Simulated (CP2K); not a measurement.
# A workflow on CH3BO2 (SMILES B1OCO1), part 2 of 3

CP2K 2026.2. The steps go on from the part before.

### Step 4. The triplet: a structure relaxation at GFN1-xTB (run 3)

File mol.inp:

```
&FORCE_EVAL
  METHOD QS
  &DFT
    CHARGE 0
    MULTIPLICITY 3
    UKS T
    &QS
      METHOD XTB
      EPS_DEFAULT 1.0E-10
      &XTB
        GFN_TYPE 1
        CHECK_ATOMIC_CHARGES F
      &END XTB
    &END QS
    &POISSON
      PERIODIC NONE
      POISSON_SOLVER ANALYTIC
    &END POISSON
    &SCF
      SCF_GUESS ATOMIC
      EPS_SCF 1.0E-06
      MAX_SCF 30
      &OT ON
        MINIMIZER CG
        PRECONDITIONER FULL_ALL
      &END OT
      &OUTER_SCF
        EPS_SCF 1.0E-06
        MAX_SCF 5
      &END OUTER_SCF
    &END SCF
    &PRINT
      &MOMENTS
        PERIODIC F
        REFERENCE COM
        MAX_MOMENT 1
      &END MOMENTS
      &MULLIKEN OFF
      &END MULLIKEN
      &HIRSHFELD OFF
      &END HIRSHFELD
    &END PRINT
  &END DFT
  &SUBSYS
    &CELL
      ABC [angstrom] 19.2 18.2 18
      PERIODIC NONE
    &END CELL
    &COORD
      UNIT bohr
      B     16.8004722    18.4554792    16.2836075
      O     17.1995389    18.1586259    18.8720958
      C     19.5430279    17.0894963    18.1218197
      O     19.0894842    17.4115907    15.4972377
      H     15.1072246    19.2978945    15.1489026
      H     19.7084508    15.0936980    18.6562361
      H     21.1663518    18.1935613    18.7865044
    &END COORD
    &TOPOLOGY
      &CENTER_COORDINATES
      &END CENTER_COORDINATES
    &END TOPOLOGY
  &END SUBSYS
&END FORCE_EVAL
&MOTION
  &GEO_OPT
    OPTIMIZER BFGS
    MAX_ITER 100
    MAX_FORCE 4.5E-04
    RMS_FORCE 3.0E-04
  &END GEO_OPT
  &PRINT
    &TRAJECTORY
      &EACH
        GEO_OPT 1
      &END EACH
    &END TRAJECTORY
    &FORCES ON
      &EACH
        GEO_OPT 1
      &END EACH
    &END FORCES
    &RESTART OFF
    &END RESTART
    &RESTART_HISTORY OFF
    &END RESTART_HISTORY
  &END PRINT
&END MOTION
&GLOBAL
  PROJECT_NAME mol
  RUN_TYPE GEO_OPT
  PRINT_LEVEL LOW
&END GLOBAL
```

Run with:

```sh
$ OMP_NUM_THREADS=1 cp2k.psmp -i mol.inp -o mol.out
```

Standard output:

```text
CP2K| version string:                                       CP2K version 2026.2
 CP2K| Input file name                                                   mol.inp

 GLOBAL| Basis set file name                                           BASIS_SET
 GLOBAL| Potential file name                                           POTENTIAL
 GLOBAL| Coordinate file name                                      __STD_INPUT__
 GLOBAL| Method name                                                        CP2K
 GLOBAL| Project name                                                        mol
 GLOBAL| Run type                                                        GEO_OPT
 GLOBAL| FFT library                                                       FFTW3
 GLOBAL| Diagonalization library                                       ScaLAPACK
 GLOBAL| Global print level                                                  LOW
 GLOBAL| Total number of message passing processes                             1
 GLOBAL| Number of threads for this process                                    1
 GLOBAL| CPU model name                                                  UNKNOWN

 GENERATE|  Preliminary Number of Bonds generated:                             0
 GENERATE|  Achieved consistency in connectivity generation.

 TOTAL NUMBERS AND MAXIMUM NUMBERS

  Total number of            - Atomic kinds:                                   4
                             - Atoms:                                          7
                             - Shell sets:                                    14
                             - Shells:                                        14
                             - Primitive Cartesian functions:                 96
                             - Cartesian basis functions:                     22
                             - Spherical basis functions:                     22

  Maximum angular momentum of the orbital basis functions:                     1

 SCF PARAMETERS         Density guess:                                    ATOMIC
                        --------------------------------------------------------
                        max_scf:                                              30
                        max_scf_history:                                       0
                        max_diis:                                              4
                        --------------------------------------------------------
                        eps_scf:                                        1.00E-06
                        eps_scf_history:                                0.00E+00
                        eps_diis:                                       0.00E+00
                        eps_eigval:                                     1.00E-05
                        --------------------------------------------------------
                        level_shift [a.u.]:                             0.000000
                        --------------------------------------------------------
                        Outer loop SCF in use
                        No variables optimised in outer loop
                        eps_scf                                         1.00E-06
                        max_scf                                                5
                        No outer loop optimization
                        step_size                                       5.00E-01

 BFGS| Use rational function optimization for step estimation:                NO
 BFGS| Use model Hessian for initial guess:                                  YES
 BFGS| Restart Hessian:                                                       NO
 BFGS| Trust radius:                                                       0.472

 *******************************************************************************
 ***                     STARTING GEOMETRY OPTIMIZATION                      ***
 ***                                   BFGS                                  ***
 *******************************************************************************

 Extrapolation method: initial_guess

 Spin 1

 Number of electrons:                                                         12
 Number of occupied orbitals:                                                 12
 Number of molecular orbitals:                                                12

 Spin 2

 Number of electrons:                                                         10
 Number of occupied orbitals:                                                 10
 Number of molecular orbitals:                                                10

 Number of orbital functions:                                                 22
 Number of independent orbital functions:                                     22

 SCF WAVEFUNCTION OPTIMIZATION

  ----------------------------------- OT ---------------------------------------
  Minimizer      : CG                  : conjugate gradient
  Preconditioner : FULL_ALL            : diagonalization, state selective
  Precond_solver : DEFAULT
  Line search    : 2PNT                : 2 energies, one gradient
  stepsize       :    0.15000000                  energy_gap     :    0.08000000
  eps_taylor     :   0.10000E-15                  max_taylor     :             4
  ----------------------------------- OT ---------------------------------------

[... 14 lines left out ...]
  Dispersion energy:                                           -0.00132116814054
[... 29 lines left out ...]
  Dispersion energy:                                           -0.00132116814054
[... 18 lines left out ...]
 OPT| Total energy [hartree]                                      -14.2735770465
[... 55 lines left out ...]
  outer SCF iter =    1 RMS gradient =   0.54E-06 energy =        -14.2976169280
[... 24 lines left out ...]
 OPT| Maximum step size is converged                                          NO
[... 57 lines left out ...]
  Core Hamiltonian energy:                                    -14.46515473919862
[... 12 lines left out ...]
 TB_DIPOLE| Ref. Point [Bohr]      18.22814450      17.67045935      17.25150665
[... 27 lines left out ...]
 OPT| Convergence limit for maximum gradient                        0.0004500000
[... 55 lines left out ...]
  DFTB3 3rd order energy:                                       0.00535066818642
[... 12 lines left out ...]
 TB_DIPOLE| Derivative [a.u.]       0.00000000       0.00000000       0.00000000
[... 29 lines left out ...]
 OPT| RMS gradient is converged                                               NO
[... 54 lines left out ...]
  outer SCF iter =    1 RMS gradient =   0.74E-06 energy =        -14.3378396712
[... 24 lines left out ...]
 OPT| Maximum step size is converged                                          NO
[... 57 lines left out ...]
  Core Hamiltonian energy:                                    -14.49636503066044
[... 12 lines left out ...]
 TB_DIPOLE| Ref. Point [Bohr]      18.14786756      17.58836100      17.22472293
[... 27 lines left out ...]
 OPT| Convergence limit for maximum gradient                        0.0004500000
[... 53 lines left out ...]
  DFTB3 3rd order energy:                                       0.00493115455477
[... 12 lines left out ...]
 TB_DIPOLE| Derivative [a.u.]       0.00000000       0.00000000       0.00000000
[... 29 lines left out ...]
 OPT| RMS gradient is converged                                               NO
[... 56 lines left out ...]
  outer SCF iter =    1 RMS gradient =   0.88E-06 energy =        -14.3699882431
[... 24 lines left out ...]
 OPT| Maximum step size is converged                                          NO
[... 57 lines left out ...]
  Core Hamiltonian energy:                                    -14.51996285922437
[... 12 lines left out ...]
 TB_DIPOLE| Ref. Point [Bohr]      18.01810334      17.50006100      17.17160001
[... 27 lines left out ...]
 OPT| Convergence limit for maximum gradient                        0.0004500000
[... 53 lines left out ...]
  DFTB3 3rd order energy:                                       0.00505696627330
[... 12 lines left out ...]
 TB_DIPOLE| Derivative [a.u.]       0.00000000       0.00000000       0.00000000
[... 29 lines left out ...]
 OPT| RMS gradient is converged                                               NO
[... 54 lines left out ...]
  outer SCF iter =    1 RMS gradient =   0.53E-06 energy =        -14.3758223239
[... 24 lines left out ...]
 OPT| Maximum step size is converged                                          NO
[... 57 lines left out ...]
  Core Hamiltonian energy:                                    -14.52437135251921
[... 12 lines left out ...]
 TB_DIPOLE| Ref. Point [Bohr]      17.99595914      17.41593136      17.17782142
[... 27 lines left out ...]
 OPT| Convergence limit for maximum gradient                        0.0004500000
[... 53 lines left out ...]
  DFTB3 3rd order energy:                                       0.00508931449299
[... 12 lines left out ...]
 TB_DIPOLE| Derivative [a.u.]       0.00000000       0.00000000       0.00000000
[... 29 lines left out ...]
 OPT| RMS gradient is converged                                               NO
[... 54 lines left out ...]
  outer SCF iter =    1 RMS gradient =   0.21E-06 energy =        -14.3773455210
[... 24 lines left out ...]
 OPT| Maximum step size is converged                                          NO
[... 57 lines left out ...]
  Core Hamiltonian energy:                                    -14.52636293073452
[... 12 lines left out ...]
 TB_DIPOLE| Ref. Point [Bohr]      17.97357489      17.37895718      17.17347045
[... 27 lines left out ...]
 OPT| Convergence limit for maximum gradient                        0.0004500000
[... 53 lines left out ...]
  DFTB3 3rd order energy:                                       0.00500163603149
[... 12 lines left out ...]
 TB_DIPOLE| Derivative [a.u.]       0.00000000       0.00000000       0.00000000
[... 3 lines left out ...]
 OPT| **************************************************************************
 OPT| Step number                                                             15
 OPT| Optimization method                                                   BFGS
 OPT| Total energy [hartree]                                      -14.3773828720
 OPT| Effective energy change [hartree]                            -0.0000036226
 OPT| Predicted energy change [hartree]                            -0.0000036307
 OPT| Scaling factor                                                0.9553937424
 OPT| Step size                                                     0.0020794809
 OPT| Trust radius                                                  0.4724315332
 OPT| Decrease in energy                                                     YES
 OPT| Used time [s]                                                        0.115
 OPT|
 OPT| Maximum step size                                             0.0020794809
 OPT| Convergence limit for maximum step size                       0.0030000000
 OPT| Maximum step size is converged                                         YES
 OPT|
 OPT| RMS step size                                                 0.0012652280
 OPT| Convergence limit for RMS step size                           0.0015000000
 OPT| RMS step size is converged                                             YES
 OPT|
 OPT| Maximum gradient                                              0.0000928802
 OPT| Convergence limit for maximum gradient                        0.0004500000
 OPT| Maximum gradient is converged                                          YES
 OPT|
 OPT| RMS gradient                                                  0.0000485893
 OPT| Convergence limit for RMS gradient                            0.0003000000
 OPT| RMS gradient is converged                                              YES
 OPT| **************************************************************************
 OPT| Estimated peak process memory after this step [MiB]                    153

 *******************************************************************************
 ***                    GEOMETRY OPTIMIZATION COMPLETED                      ***
 *******************************************************************************

 write_final_structure: Optimization converged, writing XYZ file gladly:
  mol-FINAL-1_15.xyz

 write_final_structure: Optimization converged, writing CIF file gladly:
  mol-FINAL-1_15.cif

 write_final_structure: Done!

                    Reevaluating energy at the minimum

 Extrapolation method: ASPC

 Spin 1

 Number of electrons:                                                         12
 Number of occupied orbitals:                                                 12
 Number of molecular orbitals:                                                12

 Spin 2

 Number of electrons:                                                         10
 Number of occupied orbitals:                                                 10
 Number of molecular orbitals:                                                10

 Number of orbital functions:                                                 22
 Number of independent orbital functions:                                     22

 SCF WAVEFUNCTION OPTIMIZATION

  ----------------------------------- OT ---------------------------------------
  Minimizer      : CG                  : conjugate gradient
  Preconditioner : FULL_ALL            : diagonalization, state selective
  Precond_solver : DEFAULT
  Line search    : 2PNT                : 2 energies, one gradient
  stepsize       :    0.15000000                  energy_gap     :    0.08000000
  eps_taylor     :   0.10000E-15                  max_taylor     :             4
  ----------------------------------- OT ---------------------------------------

  Step     Update method      Time    Convergence         Total energy    Change
  ------------------------------------------------------------------------------
     1 OT CG       0.15E+00    0.0     0.00144460       -14.3771337841 -1.44E+01
     - OT LS       0.48E+00    0.0                      -14.3772614032
     2 OT CG       0.48E+00    0.0     0.00045475       -14.3773740294 -2.40E-04
[... 9 lines of this table left out ...]
     7 OT CG       0.15E+00    0.0     0.00000016       -14.3773828720 -1.47E-10

  *** SCF run converged in     7 steps ***

  Core Hamiltonian energy:                                    -14.52627461591576
  Repulsive potential energy:                                   0.06781328831464
  Electronic energy:                                            0.07743503344116
  DFTB3 3rd order energy:                                       0.00500172803894
  Dispersion energy:                                           -0.00135830587666
  Correction for halogen bonding:                               0.00000000000000

  Total energy:                                               -14.37738287199767

  outer SCF iter =    1 RMS gradient =   0.16E-06 energy =        -14.3773828720
  outer SCF loop converged in   1 iterations or   13 steps

 TB_DIPOLE| Dipole type                                             non-periodic
 TB_DIPOLE| Ref. Point [Bohr]      17.97293029      17.37879771      17.17314496
 TB_DIPOLE| Moment [a.u.]           0.24317768       0.11677880       0.11032878
 TB_DIPOLE| Moment [Debye]          0.61809595       0.29682207       0.28042775
 TB_DIPOLE| Derivative [a.u.]       0.00000000       0.00000000       0.00000000

 ENERGY| Total FORCE_EVAL ( QS ) energy [hartree]            -14.377382871997671

 MEMORY| Estimated peak process memory [MiB]                                 153

 -------------------------------------------------------------------------------
 -                                                                             -
 -                                T I M I N G                                  -
 -                                                                             -
 -------------------------------------------------------------------------------
 SUBROUTINE                       CALLS  ASD         SELF TIME        TOTAL TIME
                                MAXIMUM       AVERAGE  MAXIMUM  AVERAGE  MAXIMUM
 CP2K                                 1  1.0    0.005    0.005    3.073    3.073
 cp_geo_opt                           1  2.0    0.000    0.000    3.014    3.014
 geoopt_bfgs                          1  3.0    0.002    0.002    3.014    3.014
 cp_eval_at                          17  4.0    0.001    0.001    3.004    3.004
 qs_energies                         17  5.9    0.001    0.001    2.979    2.979
 qs_forces                           16  5.0    0.001    0.001    2.897    2.897
 scf_env_do_scf                      17  6.9    0.001    0.001    2.881    2.881
 scf_env_do_scf_inner_loop          360  8.0    0.016    0.016    2.748    2.748
 qs_scf_new_mos                     360  9.0    0.001    0.001    2.586    2.586
 qs_scf_loop_do_ot                  360 10.0    0.002    0.002    2.585    2.585
 ot_scf_mini                        360 11.0    0.003    0.003    2.423    2.423
 dbcsr_multiply_generic           11903 13.8    0.155    0.155    2.383    2.383
 ot_mini                            360 12.0    0.001    0.001    1.293    1.293
 qs_ot_get_derivative               378 13.0    0.001    0.001    1.088    1.088
 make_m2s                         23806 14.8    0.074    0.074    1.008    1.008
 -------------------------------------------------------------------------------

 -------------------------------------------------------------------------------
```

Run time: 3.3 s. Hardware: 1 thread of Arm Neoverse V2, shared host.

Steps, from the record of the run:

```
step  energy from the first frame kept (eV)  largest force (eV/Å)
   1                                 0.0000                3.3261
   2                                -0.2776                2.6551
   3                                -0.8756                2.2817
   4                                -1.0945                1.8445
   5                                -1.4204                1.2641
   6                                -1.6648                1.1692
   7                                -1.9693                1.5623
   8                                -2.0613                0.6313
   9                                -2.1085                0.5100
  10                                -2.1281                0.5809
  11                                -2.1467                0.6331
  12                                -2.1605                0.5530
  13                                -2.1695                0.1930
  14                                -2.1704                0.0467
  15                                -2.1705                0.0048
  16                                -2.1705                0.0048
```

After the run. Bond lengths: B1–O2 1.517 Å, O2–C3 1.382 Å, B1–O4 1.517 Å, C3–O4 1.382 Å, B1–H5 1.293 Å, C3–H6 1.110 Å, C3–H7 1.106 Å. Some angles: B1–O2–C3 84.1°, O2–B1–O4 89.8°, O2–C3–O4 101.6°, B1–O4–C3 84.1°, O2–B1–H5 98.5°, O4–B1–H5 98.5°, O2–C3–H6 109.8°, O2–C3–H7 113.8°, O4–C3–H6 109.8°, O4–C3–H7 113.8°.

[end of part 2 of 3]
